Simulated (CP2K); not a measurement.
# C2H6OSi (SMILES O[SiH]1CC1) at PM6

Aim: the energy difference between two shapes of C2H6OSi at PM6, from 2 runs. 

The calculation is run with CP2K 2026.2.

1 further run of the same task is left out (set aside as unsound or not needed).

## 1. The structure to begin with

The species is C2H6OSi (10 atoms), meant as a singlet with charge 0. As SMILES, `O[SiH]1CC1`. Geometry: relaxed at GFN2-xTB. This is one conformer, not always the lowest.

Bond lengths: O1–Si2 1.627 Å, Si2–C3 1.877 Å, Si2–C4 1.877 Å, C3–C4 1.554 Å, O1–H5 0.954 Å, Si2–H6 1.440 Å, C3–H7 1.083 Å, C3–H8 1.080 Å, C4–H9 1.081 Å, C4–H10 1.083 Å. Some angles: O1–Si2–C3 122.5°, O1–Si2–C4 122.5°, C3–Si2–C4 48.9°, Si2–C3–C4 65.5°, Si2–C4–C3 65.6°, O1–Si2–H6 104.4°, C3–Si2–H6 125.4°, C4–Si2–H6 125.3°, Si2–O1–H5 121.8°, Si2–C3–H7 121.3°.

## 2. A single-point energy at PM6

File molecule.xyz:

```xyz
10

O     -0.335820     1.745570    -1.268080
Si    -0.259880     0.925640     0.135350
C     -0.584320    -0.920440     0.242360
C      0.909010    -0.519750     0.397720
H     -0.158560     1.325360    -2.105470
H     -0.622150     1.894630     1.136870
H     -0.820380    -1.502770    -0.639970
H     -1.034870    -1.361490     1.119610
H      1.337550    -0.721550     1.369190
H      1.569440    -0.865220    -0.387570
```

File run.inp:

```
&FORCE_EVAL
  METHOD QS
  &DFT
    CHARGE 0
    MULTIPLICITY 1
    # Quickstep
    &QS
      METHOD PM6
      EPS_DEFAULT 1.0E-10
      &SE
        &COULOMB
          CUTOFF [angstrom] 50
          RC_RANGE [angstrom] 0
        &END
        &EXCHANGE
          CUTOFF [angstrom] 50
          RC_RANGE [angstrom] 0
        &END
      &END
    &END
    &POISSON
      PERIODIC NONE
      POISSON_SOLVER ANALYTIC
    &END
    &SCF
      SCF_GUESS ATOMIC
      EPS_SCF 1.0E-07
      MAX_SCF 80
      ADDED_MOS 8
      &DIAGONALIZATION
        ALGORITHM STANDARD
      &END
      &MIXING
        METHOD DIRECT_P_MIXING
        ALPHA 0.4
      &END
    &END
    &PRINT
      &MOMENTS
        PERIODIC F
        REFERENCE COM
        MAX_MOMENT 1
      &END
      &MO ON
        ENERGIES T
        OCCUPATION_NUMBERS T
        NDIGITS 6
        &EACH
          QS_SCF 0
        &END
        ADD_LAST NUMERIC
      &END
      &HIRSHFELD OFF
      &END
    &END
  &END
  &SUBSYS
    # vacuum box
    &CELL
      ABC [angstrom] 18.6 19.4 19.5
      PERIODIC NONE
    &END
    &TOPOLOGY
      COORD_FILE_NAME molecule.xyz
      COORD_FILE_FORMAT XYZ
      &CENTER_COORDINATES
      &END
    &END
  &END
&END

&GLOBAL
  PROJECT run
  RUN_TYPE ENERGY
  PRINT_LEVEL MEDIUM
&END
```

Launch:

```bash
OMP_NUM_THREADS=1 cp2k.psmp -i run.inp -o run.out
```

Log, cut to the lines that bear on the results:

```text
CP2K| version string:                                       CP2K version 2026.2
[...]
 GLOBAL| Method name                                                        CP2K
[...]
 GLOBAL| Run type                                                         ENERGY
[...]
                             - Atoms:                                         10
[...]
                             - Spherical basis functions:                     27
[...]
 Number of electrons:                                                         24
[...]
     1 P_Mix/Diag. 0.40E+00    0.0     0.72700286       -19.0529416300 -1.91E+01
[...]
    20 DIIS/Diag.  0.27E-07    0.0     0.00000004       -25.4045698837 -7.11E-14
  *** SCF run converged in    20 steps ***
  Core-core repulsion energy [eV]:                           1372.24657523365272
  Core Hamiltonian energy [eV]:                             -1135.35063867403323
  Two-electron integral energy [eV]:                        -1856.37887874915350
  Electronic energy [eV]:                                   -2063.54007804861021
  Total energy [eV]:                                         -691.29350281495726
  Atomic reference energy [eV]:                               689.10047151898596
  Heat of formation [kcal/mol]:                               -50.57250710444793
[...]
 SE_DIPOLE| Moment [Debye]         -0.06535661      -0.02894022       1.09458256
 SE_DIPOLE| Derivative [a.u.]       0.00000000       0.00000000       0.00000000
 ENERGY| Total FORCE_EVAL ( QS ) energy [hartree]            -25.404569883659093
[...]
```

It took 1 s on 1 thread of Intel Xeon 6975P-C (Granite Rapids), shared host; peak memory 0.19 GiB.

## 3. The distorted shape

molecule.xyz: that of step 2 with these lines changed.

```diff
@@ -4,3 +4,3 @@
 Si    -0.259880     0.925640     0.135350
-C     -0.584320    -0.920440     0.242360
+C     -1.480317    -1.160854     0.149144
 C      0.909010    -0.519750     0.397720
```

File job.inp:

```
&GLOBAL
  PROJECT job
  RUN_TYPE ENERGY
  PRINT_LEVEL MEDIUM
&END GLOBAL

&FORCE_EVAL
  METHOD Quickstep
  &DFT
    &QS
      METHOD PM6
      EPS_DEFAULT 1.0E-10
      &SE
        &COULOMB
          CUTOFF [angstrom] 50
          RC_RANGE [angstrom] 0
        &END COULOMB
        &EXCHANGE
          CUTOFF [angstrom] 50
          RC_RANGE [angstrom] 0
        &END EXCHANGE
      &END SE
    &END QS
    &POISSON
      PERIODIC NONE
      POISSON_SOLVER ANALYTIC
    &END POISSON
    ! SCF settings
    &SCF
      SCF_GUESS ATOMIC
      EPS_SCF 1.0E-07
      MAX_SCF 80
      ADDED_MOS 8
      &DIAGONALIZATION
        ALGORITHM STANDARD
      &END DIAGONALIZATION
      &MIXING
        METHOD DIRECT_P_MIXING
        ALPHA 0.4
      &END MIXING
    &END SCF
    &PRINT
      &MOMENTS
        PERIODIC F
        REFERENCE COM
        MAX_MOMENT 1
      &END MOMENTS
      &MO ON
        ENERGIES T
        OCCUPATION_NUMBERS T
        NDIGITS 6
        &EACH
          QS_SCF 0
        &END EACH
        ADD_LAST NUMERIC
      &END MO
      &HIRSHFELD OFF
      &END HIRSHFELD
    &END PRINT
  &END DFT
  &SUBSYS
    &CELL
      ABC 19 19.4 19.5
      PERIODIC NONE
    &END CELL
    &TOPOLOGY
      COORD_FILE_NAME molecule.xyz
      COORD_FILE_FORMAT XYZ
      &CENTER_COORDINATES
      &END CENTER_COORDINATES
    &END TOPOLOGY
  &END SUBSYS
&END FORCE_EVAL
```

Launch:

```bash
OMP_NUM_THREADS=1 cp2k.psmp -i job.inp -o job.out
```

Log, cut to the lines that bear on the results:

```text
CP2K| version string:                                       CP2K version 2026.2
[...]
 GLOBAL| Method name                                                        CP2K
[...]
 GLOBAL| Run type                                                         ENERGY
[...]
                             - Atoms:                                         10
[...]
                             - Spherical basis functions:                     27
[...]
 Number of electrons:                                                         24
[...]
     1 P_Mix/Diag. 0.40E+00    0.0     0.72958075       -19.2898773314 -1.93E+01
[...]
    38 DIIS/Diag.  0.60E-07    0.0     0.00000009       -25.1965914992 -2.13E-14
  *** SCF run converged in    38 steps ***
  Core-core repulsion energy [eV]:                           1292.79743274869543
  Core Hamiltonian energy [eV]:                             -1125.99664653091691
  Two-electron integral energy [eV]:                        -1704.86981875744368
  Electronic energy [eV]:                                   -1978.43155590963875
  Total energy [eV]:                                         -685.63412316094332
  Atomic reference energy [eV]:                               689.10047151898596
  Heat of formation [kcal/mol]:                                79.93589844597463
[...]
 SE_DIPOLE| Moment [Debye]         -0.90589253      -0.22433199       0.91334808
 SE_DIPOLE| Derivative [a.u.]       0.00000000       0.00000000       0.00000000
 ENERGY| Total FORCE_EVAL ( QS ) energy [hartree]            -25.196591499176805
[...]
```

Run time: 1 s. Hardware: 1 thread of Intel Xeon 6975P-C (Granite Rapids), shared host; peak memory 0.19 GiB.

## 4. Summary of results

Level: PM6.

```
                              quantity           value
             first shape: total energy    -25.40457 Eh
            first shape: dipole moment          1.10 D
              first shape: HOMO energy        -8.72 eV
              first shape: LUMO energy         0.04 eV
            first shape: HOMO–LUMO gap         8.76 eV
        first shape: heat of formation  -50.6 kcal/mol
         distorted shape: total energy    -25.19659 Eh
        distorted shape: dipole moment          1.31 D
          distorted shape: HOMO energy        -8.03 eV
          distorted shape: LUMO energy        -1.05 eV
        distorted shape: HOMO–LUMO gap         6.98 eV
    distorted shape: heat of formation   79.9 kcal/mol
energy change with the atoms displaced        5.659 eV
```

What this shows: With the atoms displaced the energy rises by 5.66 eV (131 kcal/mol). The first shape isn't relaxed at this level, so the change isn't measured from a minimum.
